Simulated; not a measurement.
# Mo2Ru: the cost of one run

Method: DFT PBE, scalar-relativistic, plane waves, PAW.

## Step 1: The structure to begin with

It takes space group Fm-3m (No. 225, cubic). Conventional cell: a = 5.497 Å, b = 5.497 Å, c = 5.497 Å, α = 90.00°, β = 90.00°, γ = 90.00°. Around Mo (site symmetry -43m) lie 4 Ru at 2.38 Å. Ru (site symmetry m-3m) has 8 Mo at 2.38 Å as nearest neighbours.

Coordinates:

```xyz
3
Lattice="0.0000 2.7485 2.7485 2.7485 0.0000 2.7485 2.7485 2.7485 0.0000" Properties=species:S:1:pos:R:3 pbc="T T T"
Mo    1.3743    1.3743    1.3743
Mo    4.1228    4.1228    4.1228
Ru    0.0000    0.0000    0.0000
```

(A quick probe on a coarse mesh, which set the mesh and smearing, is not shown.)

## Step 3: Coarse relaxation

Input file input.yaml:

```yaml
crystal:
  lattice:
    - [0.0, 2.7485217117, 2.7485217117]
    - [2.7485217117, 0.0, 2.7485217117]
    - [2.7485217117, 2.7485217117, 0.0]
  atoms:
    - { symbol: Mo, position: [0.25, 0.25, 0.25] }
    - { symbol: Mo, position: [0.75, 0.75, 0.75] }
    - { symbol: Ru, position: [0.0, 0.0, 0.0] }
basis:
  ecutwfc: 420
kpoints:
  mp_grid: { grid: [6, 6, 6] }
hamiltonian:
  xc: pbe
scf:
  occupations: { method: gaussian, width: 0.1 }
  lower_state_search: "off"
output:
  forces: true
  stress: true
  eigenvalues: true
relax:
  adjacent_minimum: "off"
  f_tol: 0.04
  max_steps: 70
  cell: { stress_tol: 0.4 }
```

**Question.** How long does this run take on 1 thread of an Arm CPU, shared host, and how much memory does it need?

About 11 s, with a peak of 0.32 GiB.
